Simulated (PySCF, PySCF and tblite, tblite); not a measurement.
**isovaleramide (C5H11NO): a path driven as rotation about a bond, and NMR exchange**

How fast is rotation about a bond in isovaleramide (C5H11NO) (`CC(C)CC(N)=O`), and when do the exchanging lines merge?

Programs: PySCF 2.14.0 with density-fitted response routines of our own, and tblite 0.8.0. All values are computed, except where a source is named. Atoms count from 0 throughout.

## 1. The starting structure

18 atoms, charge 0, multiplicity 1; geometry from: force field or distance geometry start.

Bonds of the start (Å): C0–C1 1.53, C0–H7 1.10, C0–H8 1.10, C0–H9 1.09, C1–C2 1.51, C1–C3 1.54, C1–H10 1.09, C2–H11 1.11, C2–H12 1.11, C2–H13 1.10, C3–C4 1.52, C3–H14 1.11, C3–H15 1.08, C4–N5 1.37, C4–O6 1.21, N5–H16 1.02, N5–H17 1.01.

## 2. GFN2-xTB relaxation, start minimum

The job: settings as JSON, then the geometry in Å.

```
{"job": {"xc": "GFN2-xTB", "basis": "xTB", "kind": "relax"}, "charge": 0, "multiplicity": 1}
C     -1.381200    -0.998000     0.163700
C     -0.514300     0.120200    -0.422400
C     -1.370200     1.292200    -0.844900
C      0.538900     0.592000     0.597000
C      1.572600    -0.476200     0.926400
N      2.393500    -0.812600    -0.114700
O      1.684400    -1.002800     2.013600
H     -1.906200    -0.655300     1.071300
H     -2.139000    -1.313000    -0.563600
H     -0.799500    -1.878000     0.428700
H     -0.010300    -0.281500    -1.305800
H     -2.124600     0.976800    -1.588200
H     -1.920100     1.732300     0.012500
H     -0.763800     2.081800    -1.305400
H      0.058000     0.896600     1.546700
H      1.072200     1.464900     0.237700
H      3.144500    -1.462500     0.095000
H      2.456200    -0.270700    -0.959200
```

Started as:

```console
OMP_NUM_THREADS=1 python ens_run.py task.json out
```

One launch serves the whole session.

Output:

```text
step      E/eV     max force
  0    -634.36719    1.006
  1    -634.39790    0.269
  2    -634.40273    0.274
  3    -634.40590    0.173
  4    -634.40919    0.133
  5    -634.41156    0.117
  6    -634.41295    0.138
  7    -634.41455    0.102
  8    -634.41548    0.075
  9    -634.41624    0.067
 10    -634.41700    0.070
 11    -634.41792    0.085
 12    -634.41888    0.088
 13    -634.41976    0.095
 14    -634.42054    0.081
 15    -634.42120    0.056
 16    -634.42163    0.047
 17    -634.42188    0.040
 18    -634.42209    0.031
 19    -634.42231    0.038
 20    -634.42251    0.038
 21    -634.42266    0.028
 22    -634.42281    0.027
 23    -634.42297    0.030
 24    -634.42314    0.033
 25    -634.42331    0.030
 26    -634.42347    0.030
 27    -634.42364    0.030
 28    -634.42382    0.029
 29    -634.42394    0.022
 30    -634.42403    0.023
 31    -634.42410    0.021
 32    -634.42418    0.020
 33    -634.42425    0.019
 34    -634.42432    0.021
 35    -634.42439    0.021
 36    -634.42446    0.022
 37    -634.42455    0.022
 38    -634.42463    0.020
 39    -634.42471    0.024
 40    -634.42478    0.023
 41    -634.42484    0.019
 42    -634.42488    0.016
 43    -634.42491    0.012
 44    -634.42494    0.012
 45    -634.42495    0.009
 46    -634.42496    0.009
 47    -634.42497    0.007
 48    -634.42497    0.007
 49    -634.42498    0.009
 50    -634.42500    0.009
 51    -634.42501    0.008
 52    -634.42502    0.006
 53    -634.42503    0.009
 54    -634.42504    0.012
 55    -634.42506    0.011
 56    -634.42507    0.009
 57    -634.42508    0.008
 58    -634.42509    0.009
 59    -634.42510    0.009
 60    -634.42511    0.008
 61    -634.42511    0.006
 62    -634.42512    0.005
 63    -634.42512    0.006
 64    -634.42513    0.006
 65    -634.42513    0.004
 66    -634.42513    0.003
```

Hardware: 1 thread of Arm Neoverse V2, shared host.

Gain 0.058 eV; displacement 0.07 Å root mean square.

## 3. Relaxed scan, rotation

The job: settings as JSON, then the geometry in Å.

```
{"job": {"xc": "GFN2-xTB", "basis": "xTB", "coordinate": [["t", [3, 4, 5, 16], 0.25], ["t", [3, 4, 5, 17], 0.25], ["t", [6, 4, 5, 16], 0.25], ["t", [6, 4, 5, 17], 0.25]], "kind": "drive"}, "charge": 0, "multiplicity": 1}
C     -1.350235    -0.990800     0.178467
C     -0.504179     0.128662    -0.420970
C     -1.387524     1.300639    -0.842808
C      0.551420     0.602781     0.590477
C      1.542003    -0.496897     0.924548
N      2.422176    -0.763184    -0.071709
O      1.560000    -1.100680     1.972393
H     -1.908845    -0.622695     1.035905
H     -2.056298    -1.371038    -0.556534
H     -0.720686    -1.811528     0.512551
H      0.007205    -0.258468    -1.310644
H     -2.134490     0.972438    -1.561896
H     -1.902868     1.715734     0.020357
H     -0.794603     2.089726    -1.300698
H      0.056579     0.905283     1.513789
H      1.092847     1.460117     0.184802
H      3.103009    -1.491956     0.061291
H      2.415728    -0.261817    -0.940978
```

Output:

```text
point  coordinate     E/eV
  0    -74.900     -634.38617
  1    -60.500     -634.27749
  2    -45.700     -634.12340
  3    -30.500     -633.96781
  4    -15.000     -633.84956
  5      0.800     -633.80523
  6     16.500     -633.85046
  7     31.900     -633.96552
  8     47.200     -634.12313
  9     61.900     -634.26697
 10     76.400     -634.37827
 11     90.700     -634.41370
```

The highest point is number 5, 13.4 kcal/mol above the first.

## 4. Nudged elastic band, leg 1

Changed since step 3:

```diff
@@ -1,2 +1,2 @@
-{"job": {"xc": "GFN2-xTB", "basis": "xTB", "coordinate": [["t", [3, 4, 5, 16], 0.25], ["t", [3, 4, 5, 17], 0.25], ["t", [6, 4, 5, 16], 0.25], ["t", [6, 4, 5, 17], 0.25]], "kind": "drive"}, "charge": 0, "multiplicity": 1}
+{"job": {"xc": "GFN2-xTB", "basis": "xTB", "kind": "neb"}, "charge": 0, "multiplicity": 1}
 C     -1.350235    -0.990800     0.178467
```

Output:

```text
image   E - E0 / eV
  0       0.0000
  1       0.2419
  2       0.6156
  3       0.4424
  4       0.0940
  5       0.0097
  6      -0.0001
```

The highest point is number 2, 14.2 kcal/mol above the first.

## 5. Saddle search, leg 1

The job: settings as JSON, then the geometry in Å.

```
{"job": {"xc": "GFN2-xTB", "basis": "xTB", "kind": "saddle"}, "charge": 0, "multiplicity": 1}
C     -1.325475    -1.010469     0.189185
C     -0.513472     0.134500    -0.409720
C     -1.434797     1.265842    -0.854569
C      0.508141     0.660411     0.611602
C      1.585568    -0.353832     0.869650
N      2.312228    -0.690691    -0.322376
O      1.820855    -0.841327     1.942419
H     -1.895583    -0.663325     1.048694
H     -2.020100    -1.405865    -0.548617
H     -0.675591    -1.818129     0.517739
H      0.042251    -0.235111    -1.276678
H     -2.173513     0.894909    -1.561012
H     -1.958876     1.686158     0.000882
H     -0.868173     2.060095    -1.334599
H      0.016642     0.911238     1.552931
H      0.985248     1.553263     0.204366
H      2.304252    -1.701257    -0.444601
H      3.290395    -0.446410    -0.185298
```

Output:

```text
step      E/eV     max force
  0    -633.80949   0.0565
  1    -633.80741   0.0918
  2    -633.80772   0.0185
  3    -633.80770   0.0052
  4    -633.80770   0.0064
  5    -633.80770   0.0000
lowest wavenumbers (cm-1): -432.9 48.6 76.1 156.4 200.9 231.5
```

Point group C1; 1 imaginary mode, 433i cm⁻¹, carried by H17, H16. Steps downhill from it reached both ends.

## 6. Saddle search, other pyramid

The job: settings as JSON, then the geometry in Å.

```
{"job": {"xc": "GFN2-xTB", "basis": "xTB", "kind": "saddle"}, "charge": 0, "multiplicity": 1}
C     -1.291411    -1.018456     0.169068
C     -0.509760     0.150822    -0.423582
C     -1.458322     1.271706    -0.838541
C      0.514626     0.677255     0.593857
C      1.582113    -0.340317     0.882431
N      2.300968    -0.719541    -0.301564
O      1.827533    -0.786765     1.970564
H     -1.854423    -0.694861     1.042133
H     -1.991096    -1.418203    -0.561416
H     -0.620562    -1.817665     0.475790
H      0.040896    -0.194378    -1.303626
H     -2.186753     0.902800    -1.556727
H     -1.995232     1.656142     0.026133
H     -0.910846     2.091757    -1.296999
H      0.020427     0.954598     1.525996
H      1.010847     1.553694     0.172044
H      2.704105     0.113337    -0.725189
H      1.635861    -1.069553    -0.987768
```

Output:

```text
step      E/eV     max force
  0    -633.56340   0.6649
  1    -633.61680   0.3123
  2    -633.63643   0.1546
  3    -633.63999   0.0643
  4    -633.64036   0.0281
  5    -633.64037   0.0441
  6    -633.64050   0.0241
  7    -633.64051   0.0014
lowest wavenumbers (cm-1): -450.1 36.4 77.1 169.2 202.7 233.5
```

Point group C1; 1 imaginary mode, 450i cm⁻¹, carried by H16, H17. Steps downhill from it reached both ends.

## 7. Shieldings, start: PBE0/pcSseg-1

The job: settings as JSON, then the geometry in Å.

```
{"job": {"kind": "nmr", "xc": "PBE0", "basis": "pcSseg-1", "pop": false}, "charge": 0, "multiplicity": 1}
C     -1.350235    -0.990800     0.178467
C     -0.504179     0.128662    -0.420970
C     -1.387524     1.300639    -0.842808
C      0.551420     0.602781     0.590477
C      1.542003    -0.496897     0.924548
N      2.422176    -0.763184    -0.071709
O      1.560000    -1.100680     1.972393
H     -1.908845    -0.622695     1.035905
H     -2.056298    -1.371038    -0.556534
H     -0.720686    -1.811528     0.512551
H      0.007205    -0.258468    -1.310644
H     -2.134490     0.972438    -1.561896
H     -1.902868     1.715734     0.020357
H     -0.794603     2.089726    -1.300698
H      0.056579     0.905283     1.513789
H      1.092847     1.460117     0.184802
H      3.103009    -1.491956     0.061291
H      2.415728    -0.261817    -0.940978
```

Output:

```text
coarse grid: 14400 points
cycle   1  E = -326.5272545964  dE =  8.816e-01  |g| = 8.727e-01  |ddm| = 3.569e+00
cycle   2  E = -326.0901568054  dE =  4.371e-01  |g| = 1.723e+00  |ddm| = 2.404e+00
cycle   3  E = -326.6745186993  dE = -5.844e-01  |g| = 2.392e-01  |ddm| = 1.831e+00
cycle   4  E = -326.6863784419  dE = -1.186e-02  |g| = 6.902e-02  |ddm| = 2.171e-01
cycle   5  E = -326.6873184853  dE = -9.400e-04  |g| = 1.715e-02  |ddm| = 5.253e-02
cycle   6  E = -326.6873796228  dE = -6.114e-05  |g| = 4.832e-03  |ddm| = 1.469e-02
cycle   7  E = -326.6873843817  dE = -4.759e-06  |g| = 1.151e-03  |ddm| = 4.339e-03
final grid: 137336 points
cycle   8  E = -326.7378719994  dE = -3.120e-05  |g| = 1.416e-02  |ddm| = 3.213e-02
cycle   9  E = -326.7377859320  dE =  8.607e-05  |g| = 2.547e-02  |ddm| = 2.830e-02
cycle  10  E = -326.7379122279  dE = -1.263e-04  |g| = 3.084e-03  |ddm| = 1.983e-02
cycle  11  E = -326.7379142388  dE = -2.011e-06  |g| = 2.231e-04  |ddm| = 2.514e-03
cycle  12  E = -326.7379142483  dE = -9.444e-09  |g| = 1.209e-04  |ddm| = 3.506e-04
cycle  13  E = -326.7379142515  dE = -3.269e-09  |g| = 2.552e-05  |ddm| = 1.100e-04
cycle  14  E = -326.7379142517  dE = -1.368e-10  |g| = 5.811e-06  |ddm| = 2.299e-05
converged SCF energy = -326.7379142517

GIAO shielding tensors (ppm)
atom      isotropic    diamagn.    paramagn.     s11        s22        s33       span
  0 C      163.784     248.500     -84.716    150.445    155.819    185.086     34.641
  1 C      153.049     247.047     -93.998    143.672    156.993    158.482     14.810
  2 C      160.686     247.241     -86.555    143.390    151.322    187.345     43.955
  3 C      137.004     251.447    -114.443    118.450    133.615    158.946     40.496
  4 C       13.323     246.653    -233.330    -78.453     19.332     99.090    177.543
  5 N      154.425     324.153    -169.727     61.453    156.564    245.259    183.806
  6 O     -103.096     399.433    -502.529   -408.592   -207.921    307.225    715.817
  7 H       31.096      31.403      -0.307     28.244     28.431     36.615      8.371
  8 H       30.695      30.723      -0.028     26.473     28.079     37.533     11.060
  9 H       30.163      31.367      -1.204     25.072     29.821     35.597     10.525
 10 H       30.114      34.141      -4.027     26.617     28.881     34.845      8.228
 11 H       30.504      29.958       0.546     26.333     27.949     37.229     10.896
 12 H       30.961      30.558       0.404     27.569     29.070     36.245      8.676
 13 H       30.631      30.474       0.157     26.214     28.441     37.239     11.025
 14 H       30.112      32.659      -2.547     27.203     29.570     33.563      6.360
 15 H       29.532      32.904      -3.372     26.058     29.504     33.033      6.975
 16 H       27.234      30.317      -3.082     22.410     23.688     35.605     13.194
 17 H       26.993      34.038      -7.046     22.024     26.806     32.148     10.124
```

Run time: 17 s. Hardware: 1 thread of Arm Neoverse V2, shared host; peak memory 0.8 GiB.

In short: HOMO -7.15 eV, LUMO 0.77 eV; dipole 3.85 D.

## 8. Shieldings, saddle of leg 1: PBE0/pcSseg-1

The job: settings as JSON, then the geometry in Å.

```
{"job": {"kind": "nmr", "xc": "PBE0", "basis": "pcSseg-1", "pop": false}, "charge": 0, "multiplicity": 1}
C     -1.291411    -1.018456     0.169068
C     -0.509760     0.150822    -0.423582
C     -1.458322     1.271706    -0.838541
C      0.514626     0.677255     0.593857
C      1.582113    -0.340317     0.882431
N      2.300968    -0.719541    -0.301564
O      1.827533    -0.786765     1.970564
H     -1.854423    -0.694861     1.042133
H     -1.991096    -1.418203    -0.561416
H     -0.620562    -1.817665     0.475790
H      0.040896    -0.194378    -1.303626
H     -2.186753     0.902800    -1.556727
H     -1.995232     1.656142     0.026133
H     -0.910846     2.091757    -1.296999
H      0.020427     0.954598     1.525996
H      1.010847     1.553694     0.172044
H      2.229317    -1.727291    -0.423915
H      3.291678    -0.541298    -0.151645
```

Output:

```text
coarse grid: 14400 points
cycle   1  E = -326.5073987094  dE =  8.241e-01  |g| = 8.625e-01  |ddm| = 3.562e+00
cycle   2  E = -326.1697483076  dE =  3.377e-01  |g| = 1.597e+00  |ddm| = 1.849e+00
cycle   3  E = -326.6501838052  dE = -4.804e-01  |g| = 2.311e-01  |ddm| = 1.347e+00
cycle   4  E = -326.6614871195  dE = -1.130e-02  |g| = 5.823e-02  |ddm| = 2.260e-01
cycle   5  E = -326.6621356781  dE = -6.486e-04  |g| = 1.457e-02  |ddm| = 4.788e-02
cycle   6  E = -326.6621786148  dE = -4.294e-05  |g| = 3.928e-03  |ddm| = 1.206e-02
cycle   7  E = -326.6621816555  dE = -3.041e-06  |g| = 9.379e-04  |ddm| = 3.689e-03
final grid: 137336 points
cycle   8  E = -326.7125475916  dE = -2.501e-05  |g| = 1.429e-02  |ddm| = 2.944e-02
cycle   9  E = -326.7124518286  dE =  9.576e-05  |g| = 2.659e-02  |ddm| = 2.783e-02
cycle  10  E = -326.7125880740  dE = -1.362e-04  |g| = 2.899e-03  |ddm| = 1.915e-02
cycle  11  E = -326.7125898204  dE = -1.746e-06  |g| = 2.186e-04  |ddm| = 2.095e-03
cycle  12  E = -326.7125898295  dE = -9.166e-09  |g| = 1.070e-04  |ddm| = 3.272e-04
cycle  13  E = -326.7125898321  dE = -2.556e-09  |g| = 2.068e-05  |ddm| = 9.350e-05
cycle  14  E = -326.7125898322  dE = -9.504e-11  |g| = 3.845e-06  |ddm| = 1.921e-05
converged SCF energy = -326.7125898322

GIAO shielding tensors (ppm)
atom      isotropic    diamagn.    paramagn.     s11        s22        s33       span
  0 C      163.219     249.006     -85.788    150.919    153.538    185.199     34.281
  1 C      156.311     247.085     -90.774    148.902    156.790    163.241     14.338
  2 C      161.319     246.477     -85.157    143.466    153.071    187.421     43.955
  3 C      129.057     250.051    -120.994    104.792    126.825    155.552     50.760
  4 C      -13.257     247.777    -261.034   -120.253     -2.650     83.132    203.385
  5 N      189.703     317.597    -127.894    142.691    176.527    249.890    107.199
  6 O     -304.800     400.104    -704.905   -758.756   -435.393    279.748   1038.504
  7 H       31.081      31.429      -0.347     28.165     28.486     36.593      8.427
  8 H       30.669      30.750      -0.080     26.576     28.005     37.427     10.851
  9 H       30.805      31.943      -1.138     25.896     30.202     36.317     10.422
 10 H       29.033      32.618      -3.584     25.454     27.470     34.176      8.722
 11 H       30.507      29.619       0.889     26.302     27.982     37.238     10.936
 12 H       30.891      30.255       0.636     27.347     29.053     36.271      8.923
 13 H       30.469      29.903       0.566     26.046     28.162     37.199     11.153
 14 H       29.770      32.646      -2.876     26.644     29.714     32.952      6.308
 15 H       29.065      31.580      -2.515     25.941     28.494     32.760      6.819
 16 H       29.888      30.747      -0.859     24.789     27.939     36.937     12.148
 17 H       29.782      28.563       1.219     24.979     26.082     38.285     13.306
```

It took 23 s on 1 thread of Arm Neoverse V2, shared host; peak memory 0.82 GiB.

Key values: HOMO -7.25 eV, LUMO -0.47 eV; dipole 1.79 D.

Orbitals, density, ELF and potential are computed afterwards from the orbital file.

Frontier orbitals at PBE0/pcSseg-1, with the share of their density that lies nearest to each atom:

| orbital | energy (eV) | lies on |
| --- | --- | --- |
| HOMO | -7.25 | O6 47 %; N5 34 % |
| LUMO | -0.47 | C4 45 %; O6 29 % |

ELF in a plane through or near 6 of the atoms.

Ten even steps from ' ' (0.00) to '@' (1.00):
```
                                                        
                                                        
                                                        
                                  --==::                
                        ..      ++@@@@%%::              
                        ++--    %%@@@@@@++..            
        --%%##==....    ::::    ##@@@@@@--..            
        %%@@@@%%++==::    ..  ..==%%##**--::            
      ..%%@@@@@@++##**    --++++%%++--##@@%%++          
        ++##%%##--==**    ++++::##%%**@@@@@@##..        
          ::==**##**==    ++++::====--%%@@@@**          
          ..++####==..    ::++##**..  ..----..          
            ::====..    ..--==++**##**..                
                      ..%%@@##**@@@@@@##                
                      ++@@@@%%**@@@@@@@@..              
                      --%%%%==::##@@@@**                
                        ::--..  ..==--                  
                                                        
                                                        
                                                        
```
The map spans 11.5 Å across and 9.1 Å up, centred on the molecule. Atoms in the plane (x, y in Å): C1 (0.6, 0.0), C2 (1.9, 0.8), N5 (-2.3, 0.3), H8 (1.5, -1.9), H13 (1.8, 1.8), H17 (-3.2, 0.8).

On the surface of density 0.002 e/bohr³ the electrostatic potential runs from -1.61 V near O6 to 1.61 V near H16.

## 9. Single-point energy: PBE0/pcSseg-1

The job: settings as JSON, then the geometry in Å.

```
{"job": {"kind": "sp", "xc": "PBE0", "basis": "pcSseg-1", "pop": false}, "charge": 0, "multiplicity": 1}
C     -1.265490    -1.017641     0.135212
C     -0.545695     0.189334    -0.460996
C     -1.540945     1.299175    -0.790194
C      0.517886     0.713867     0.517193
C      1.563915    -0.331944     0.870755
N      2.379585    -0.807601    -0.204015
O      1.722007    -0.742581     1.983075
H     -1.775154    -0.734948     1.053385
H     -2.004250    -1.403808    -0.563671
H     -0.562829    -1.814154     0.371254
H     -0.055453    -0.115105    -1.394465
H     -2.290109     0.938771    -1.491285
H     -2.048573     1.632391     0.112041
H     -1.036656     2.153542    -1.236712
H      0.034670     1.033432     1.441851
H      1.024844     1.575326     0.073515
H      2.897262    -0.040927    -0.620669
H      1.803959    -1.214757    -0.933672
```

Output:

```text
coarse grid: 14400 points
cycle   1  E = -326.4936115146  dE =  8.338e-01  |g| = 8.788e-01  |ddm| = 3.561e+00
cycle   2  E = -326.1122793994  dE =  3.813e-01  |g| = 1.668e+00  |ddm| = 2.023e+00
cycle   3  E = -326.6453744146  dE = -5.331e-01  |g| = 2.182e-01  |ddm| = 1.497e+00
cycle   4  E = -326.6553114008  dE = -9.937e-03  |g| = 6.274e-02  |ddm| = 2.086e-01
cycle   5  E = -326.6560826073  dE = -7.712e-04  |g| = 1.370e-02  |ddm| = 5.211e-02
cycle   6  E = -326.6561193121  dE = -3.670e-05  |g| = 4.527e-03  |ddm| = 1.208e-02
cycle   7  E = -326.6561233454  dE = -4.033e-06  |g| = 1.053e-03  |ddm| = 4.069e-03
final grid: 137336 points
cycle   8  E = -326.7069516244  dE = -3.029e-05  |g| = 1.437e-02  |ddm| = 3.286e-02
cycle   9  E = -326.7068597712  dE =  9.185e-05  |g| = 2.628e-02  |ddm| = 2.798e-02
cycle  10  E = -326.7069925418  dE = -1.328e-04  |g| = 3.020e-03  |ddm| = 1.899e-02
cycle  11  E = -326.7069944330  dE = -1.891e-06  |g| = 2.178e-04  |ddm| = 2.219e-03
cycle  12  E = -326.7069944418  dE = -8.818e-09  |g| = 1.136e-04  |ddm| = 3.431e-04
cycle  13  E = -326.7069944447  dE = -2.912e-09  |g| = 2.109e-05  |ddm| = 1.029e-04
cycle  14  E = -326.7069944448  dE = -9.356e-11  |g| = 4.587e-06  |ddm| = 1.815e-05
converged SCF energy = -326.7069944448
```

Wall time 9 s (1 thread of Arm Neoverse V2, shared host); peak memory 0.62 GiB.

Key values: HOMO -7.47 eV, LUMO -0.39 eV; dipole 4.23 D.

[end of part 1 of 2]
